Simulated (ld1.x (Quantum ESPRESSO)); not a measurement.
# O: generating and testing a PAW potential

Do these settings give a usable potential? It is generated, then checked for transferability, scattering, ghosts and hardness.

The numbers are computed with ld1.x (Quantum ESPRESSO) 7.5 (PBE, non-relativistic, spin-unpolarised reference atom).

### Step 1. Settings

The settings as typed:

```
element                 : oxygen (O, Z = 8)
type                    : PAW
frozen core             : [He]
valence charge          : 6
reference configuration : 2s2 2p4
partial waves           : 2s (bound): rcut 0.65, rcutus 0.80 bohr; 2s channel at 1.25 Ry: rcut 0.65, rcutus 0.80 bohr; 2p (bound): rcut 1.40, rcutus 1.65 bohr; 2p channel at 2.65 Ry: rcut 1.40, rcutus 1.65 bohr; 3d channel at 0.05 Ry: rcut 1.30, rcutus 1.70 bohr; 3d channel at 1.1 Ry: rcut 1.30, rcutus 1.70 bohr
local potential         : all-electron potential smoothed inside 1.65 bohr (lloc = -2)
core correction         : Bessel-smoothed model core inside 0.65 bohr
augmentation charge     : BESSEL, radius 0.45 bohr
```

An earlier all-electron run gives the scale for the radii.

All-electron outer shells of the reference configuration (PBE, non-relativistic, ld1.x):

```csv
shell,level (eV),outermost node (bohr),outermost maximum (bohr)
1s,-514.26,–,0.13
2s,-23.91,0.28,0.87
2p,-9.04,–,0.82
```

### Step 2. The generation run

The input, O.in:

```
 &input
   title='O', zed=8., rel=0, dft='PBE', iswitch=3,
   config='[He] 2s2 2p4 3d-2',
   nld=3, rlderiv=1.85, eminld=-4.0, emaxld=5.0, deld=0.02
 /
 &inputp
   pseudotype=3, lpaw=.true., tm=.true., lloc=-2, rcloc=1.65,
   nlcc=.true., new_core_ps=.true., rcore=0.65,
   which_augfun='BESSEL', rmatch_augfun=0.45,
   file_pseudopw='O.UPF', file_wfcaegen='ae.wfc', file_wfcncgen='nc.wfc', file_beta='beta', file_chi='chi', file_wfcusgen='us.wfc'
 /
6
2S  1  0   2.00   0.00  0.65  0.80  0.0
2S  1  0   0.00   1.25  0.65  0.80  0.0
2P  2  1   4.00   0.00  1.40  1.65  0.0
2P  2  1   0.00   2.65  1.40  1.65  0.0
3D  3  2  -2.00   0.05  1.30  1.70  0.0
3D  3  2  -2.00   1.10  1.30  1.70  0.0
 &test
   configts(1)='2s2 2p4'
 /
```

On the command line:

```console
$ ld1.x < O.in > O.out
```

Output in O.out (without the banner and most projector matrices):

```text
     Program LD1 v.7.5
     --------------------------- All-electron run ----------------------------

     O

     atomic number is  8.00
     dft =PBE   lsd =0 sic =0 latt =0  beta=0.20 tr2=1.0E-14
     Exchange-correlation= PBE
                           (   1   4   3   4   0   0   0)
     mesh =1095 r(mesh) =  99.04343 a.u. xmin = -7.00 dx = 0.01250
     1 Ry =  13.60569312 eV

     n l     nl                  e(Ry)          e(Ha)          e(eV)
     1 0     1S 1( 2.00)       -37.7973       -18.8987      -514.2589
     2 0     2S 1( 2.00)        -1.7577        -0.8788       -23.9147
     2 1     2P 1( 4.00)        -0.6643        -0.3321        -9.0378

     final scf error:  2.6E-15 reached in  35 iterations

     Etot =    -149.891029 Ry,     -74.945514 Ha,   -2039.371339 eV

     Ekin =     149.468684 Ry,      74.734342 Ha,    2033.625046 eV
     Encl =    -355.645076 Ry,    -177.822538 Ha,   -4838.797771 eV
     Eh   =      72.821016 Ry,      36.410508 Ha,     990.780400 eV
     Exc  =     -16.535652 Ry,      -8.267826 Ha,    -224.979012 eV

     normalization and overlap integrals

     s(1S/1S) =  1.000000  <r> =   0.1997  <r2> =    0.0539  r(max) =   0.1298
     s(2S/2S) =  1.000000  <r> =   1.1407  <r2> =    1.5839  r(max) =   0.8677
     s(2P/2P) =  1.000000  <r> =   1.2656  <r2> =    2.1371  r(max) =   0.8151

     ------------------------ End of All-electron run ------------------------

     --------------------- Generating PAW atomic setup --------------------

      Generating local potential from pseudized AE potential:
      Matching radius rcloc =   1.6500
      Enforcing V''(0)=0 (lloc=-2)

      Local pseudo, rcloc= 1.641 Estimated cut-off energy=    11.70 Ry

      Computing core charge for nlcc:

       r > 0.65 : true rho core
      Core charge pseudized with two Bessel functions
      Integrated core pseudo-charge :   0.28
      Wfc-us  2S rcutus= 0.795  Estimated cut-off energy=    68.80 Ry
      Wfc-us  2S rcutus= 0.795  Estimated cut-off energy=    73.80 Ry
      Wfc-us  2P rcutus= 1.641  Estimated cut-off energy=    29.42 Ry
      Wfc-us  2P rcutus= 1.641  Estimated cut-off energy=    59.87 Ry
      Wfc-us  3D rcutus= 1.683  Estimated cut-off energy=    35.76 Ry
      Wfc-us  3D rcutus= 1.683  Estimated cut-off energy=    36.73 Ry

     Required augmentation: BESSEL   radius:    0.450000
     Suggested rho cutoff for augmentation: 483.90 Ry

     Estimated PAW energy =  -41.130283 Ryd

     The PAW screened D coefficients
    -1.03596    -0.82082     0.00000     0.00000     0.00000     0.00000
    -0.82082    -0.68420     0.00000     0.00000     0.00000     0.00000
     0.00000     0.00000    -1.48073    -1.47587     0.00000     0.00000
     0.00000     0.00000    -1.47587    -4.95314     0.00000     0.00000
     0.00000     0.00000     0.00000     0.00000    -0.07177    -0.08048
     0.00000     0.00000     0.00000     0.00000    -0.08048    -0.08886

     The PAW descreened D coefficients (US)
    -0.80751    -0.60609     0.00000     0.00000     0.00000     0.00000
    -0.60609    -0.48430     0.00000     0.00000     0.00000     0.00000
     0.00000     0.00000     0.19821    -1.66070     0.00000     0.00000
     0.00000     0.00000    -1.66070    -6.57894     0.00000     0.00000
     0.00000     0.00000     0.00000     0.00000    -0.08120    -0.08499
     0.00000     0.00000     0.00000     0.00000    -0.08499    -0.08738

     ------------------- End of pseudopotential generation -------------------

     [... the all-electron block is printed once more ...]


     Computing logarithmic derivative in   1.84841
     Computing logarithmic derivative in   1.84841
     Computing the partial wave expansion
     R is outside the sphere for l=    0 j= 0.00
     R is outside the sphere for l=    0 j= 0.00
     R is outside the sphere for l=    1 j= 0.00
     R is outside the sphere for l=    1 j= 0.00
     R is outside the sphere for l=    2 j= 0.00
     R is outside the sphere for l=    2 j= 0.00

     ---------------------- Testing the pseudopotential ----------------------

     O

     atomic number is  8.00   valence charge is  6.00
     dft = SLA  PW   PBX  PBC   lsd =0 sic =0 latt =0  beta=0.20 tr2=1.0E-14
     mesh =1095 r(mesh) =  99.04343 xmin = -7.00 dx = 0.01250

     n l     nl             e AE (Ry)        e PS (Ry)    De AE-PS (Ry)
     1 0     2S   1( 2.00)       -1.75770       -1.75770        0.00000
     2 1     2P   1( 4.00)       -0.66426       -0.66426        0.00000

     eps = 7.9E-16  iter =  1

     Etot =    -149.891029 Ry,     -74.945514 Ha,   -2039.371339 eV
     Etotps =   -41.130283 Ry,     -20.565142 Ha,    -559.606015 eV

     Ekin =      33.158269 Ry,      16.579135 Ha,     451.141237 eV
     Encl =     -85.097643 Ry,     -42.548821 Ha,   -1157.812413 eV
     Ehrt =      27.344742 Ry,      13.672371 Ha,     372.044173 eV
     Ecxc =     -16.535652 Ry,      -8.267826 Ha,    -224.979012 eV
     (Ecc =      -0.395969 Ry,      -0.197985 Ha,      -5.387434 eV)

     ---------------------- End of pseudopotential test ----------------------
```

It took 0.96 s on 1 thread, shared host. (Generation and the later configuration tests together.)

All-electron and pseudo partial waves u(r) = r·R(r), from the program's wave files:

```
r (bohr)    2s AE   2s PS
   0.085  -0.4131  0.1223
   0.170  -0.3269  0.2456
   0.255  -0.0716  0.3700
   0.340   0.2094  0.4938
   0.425   0.4576  0.6136
   0.510   0.6541  0.7243
   0.595   0.7966  0.8198
   0.680   0.8899  0.8940
   0.765   0.9421  0.9422
   0.850   0.9618  0.9618
   0.935   0.9568  0.9568
   1.020   0.9337  0.9337
   1.105   0.8979  0.8979
   1.190   0.8538  0.8538
   1.275   0.8047  0.8047
   1.360   0.7529  0.7529
   1.445   0.7003  0.7003
   1.530   0.6482  0.6482
   1.615   0.5976  0.5976
   1.700   0.5491  0.5491
   1.785   0.5031  0.5031
   1.870   0.4598  0.4598
   1.955   0.4193  0.4193
   2.040   0.3817  0.3817
   2.125   0.3470  0.3470
   2.210   0.3149  0.3149
```

### Step 3. Configuration tests

The input, O.test.in:

```
 &input
   title='O', zed=8., rel=0, dft='PBE', iswitch=2,
   config='[He] 2s2 2p4 3d-2'
 /
 &test
   file_pseudo='O.UPF', nconf=8,
   configts(1)='2s2 2p4',
   configts(2)='2s2 2p3',
   configts(3)='2s2 2p2',
   configts(4)='2s2 2p1',
   configts(5)='2s0 2p6',
   configts(6)='2s2 2p4.3',
   configts(7)='2s1 2p4',
   configts(8)='2s2 2p3.5'
 /
```

On the command line:

```console
$ ld1.x < O.test.in > O.test.out
```

O.test.out, the pseudopotential blocks, each with the warnings that came before it (excerpt; [...] marks lines left out):

```text
     ---------------------- Testing the pseudopotential ----------------------

     O

     atomic number is  8.00   valence charge is  6.00
     dft =SLA  PW   PBX  PBC   lsd =0 sic =0 latt =0  beta=0.20 tr2=1.0E-14
     mesh =1095 r(mesh) =  99.04343 xmin = -7.00 dx = 0.01250

     n l     nl             e AE (Ry)        e PS (Ry)    De AE-PS (Ry)
     1 0     2S   1( 2.00)       -1.75770       -1.75770        0.00000
     2 1     2P   1( 4.00)       -0.66426       -0.66426        0.00000

     eps = 3.7E-15  iter =  1

     Etot =    -149.891029 Ry,     -74.945514 Ha,   -2039.371338 eV
     Etotps =   -41.130284 Ry,     -20.565142 Ha,    -559.606017 eV

     Ekin =      33.158269 Ry,      16.579135 Ha,     451.141238 eV
     Encl =     -85.097643 Ry,     -42.548821 Ha,   -1157.812416 eV
     Ehrt =      27.344742 Ry,      13.672371 Ha,     372.044174 eV
     Ecxc =     -16.535652 Ry,      -8.267826 Ha,    -224.979013 eV
     (Ecc =      -0.395969 Ry,      -0.197985 Ha,      -5.387434 eV)

     ---------------------- End of pseudopotential test ----------------------

     Warning: n=2, l=1 expected 0 nodes, found 1
     ---------------------- Testing the pseudopotential ----------------------

     O

     [...]
     n l     nl             e AE (Ry)        e PS (Ry)    De AE-PS (Ry)
     1 0     2S   1( 2.00)       -2.91142       -2.90813       -0.00328
     2 1     2P   1( 3.00)       -1.79758       -1.90321        0.10563  !

     eps = 7.9E-15  iter = 26

     Etot =    -148.682784 Ry,     -74.341392 Ha,   -2022.932328 eV
     Etotps =   -39.883504 Ry,     -19.941752 Ha,    -542.642719 eV
     dEtot_ae =       1.208245 Ry
     dEtot_ps =       1.246779 Ry,   Delta E=      -0.038534 Ry

     [...]
     ---------------------- End of pseudopotential test ----------------------
```

6 tests gave no usable energy difference (2s2 2p2; 2s2 2p1; 2s0 2p6; 2s2 2p4.3; others); the test run stopped with "negative rho".

The tests as a table, with energies relative to 2s2 2p4. A star marks tests that logged a warning. The frozen-core shift comes from a second all-electron run, not shown, with the core orbitals held at their reference shape; it is that run's ΔE less the relaxed one.

| valence configuration | charge | ΔE all-electron (eV) | error AE − PS (meV) | frozen-core shift (meV) |
| --- | --- | --- | --- | --- |
| 2s2 2p3 * | +1 | 16.439 | -524 | +0.1 |

### Step 4. Scattering by logarithmic derivatives

Taken from the files of the generation run. The phase is arctan(r·u′/u) with u = r·R, unwrapped, with energies in Ry. A pole is an energy at which the radial function vanishes at the test radius. The pseudo phase is shifted by a multiple of π to meet the all-electron one at the reference energy. Levels narrower than the energy grid can be missing from the poles. Left out: s, where the overlap operator is not positive , so their phases aren't trusted. The last column is the largest difference on the grid between −1 and +1 Ry.

```tsv
channel	radius (bohr)	reference (Ry)	poles AE	poles PS	window around the reference with phases within 0.05 rad (Ry)	largest difference near zero (rad)
p	1.85	-0.66	0.09	0.09	the whole range	0.000
d	1.85	0.05	none	none	the whole range	0.000
```

Phases (rad) along the scan:

```
E (Ry)    p AE    p PS    d AE    d PS
 -4.00   1.281   1.281   1.335   1.335
 -3.52   1.256   1.256   1.324   1.324
 -3.04   1.223   1.223   1.312   1.312
 -2.56   1.174   1.174   1.297   1.297
 -2.08   1.093   1.093   1.280   1.280
 -1.60   0.926   0.926   1.259   1.259
 -1.12   0.390   0.390   1.233   1.233
 -0.64  -0.959  -0.959   1.201   1.201
 -0.16  -1.464  -1.464   1.159   1.159
  0.32  -1.637  -1.637   1.103   1.103
  0.80  -1.736  -1.736   1.022   1.022
  1.28  -1.815  -1.815   0.897   0.897
  1.76  -1.896  -1.896   0.688   0.688
  2.24  -1.995  -1.995   0.316   0.316
  2.72  -2.137  -2.137  -0.251  -0.251
  3.20  -2.370  -2.370  -0.768  -0.768
  3.68  -2.790  -2.789  -1.079  -1.078
  4.16  -3.406  -3.404  -1.256  -1.256
  4.64  -3.912  -3.909  -1.367  -1.366
```

### Step 5. Plane-wave convergence, by spherical Bessel functions

This step uses the generator's waves and projectors in a separate script. Basis: spherical Bessel functions vanishing at 20 bohr, q² up to the cutoff; potential fixed at the reference.

No cutoffs are read. The overlap operator is not positive in s (lowest eigenvalue -10.279), so the test is not defined there. The ghost test is not conclusive.

### Step 6. Summary of results

| quantity | value |
| --- | --- |
| cutoffs | not determined |
| bound ghosts | not determined |
| largest test error (AE − PS) | -524 meV, for 2s2 2p3 (this test logged a warning) (6 tests unsolved) |
| largest phase difference near zero energy, channels read | 0.000 rad |
| lowest eigenvalue of the overlap (Bessel basis) | -10.279 (s) |

The overlap operator is not positive definite in s, so a plane-wave run would break down once the basis is large enough. By total energies transferability is poor: the largest error is 524 meV on 16.4 eV, for 2s2 2p3. Freezing the core alone would shift it much less, so the error comes from the pseudisation. The test run broke off, so later configurations gave nothing; the verdict rests on few tests. No cutoffs are read. Ghosts could not be judged. Near zero energy the phases of the channels with partial waves that could be evaluated agree within 0.001 rad. All of this concerns the isolated atom, not yet a solid.
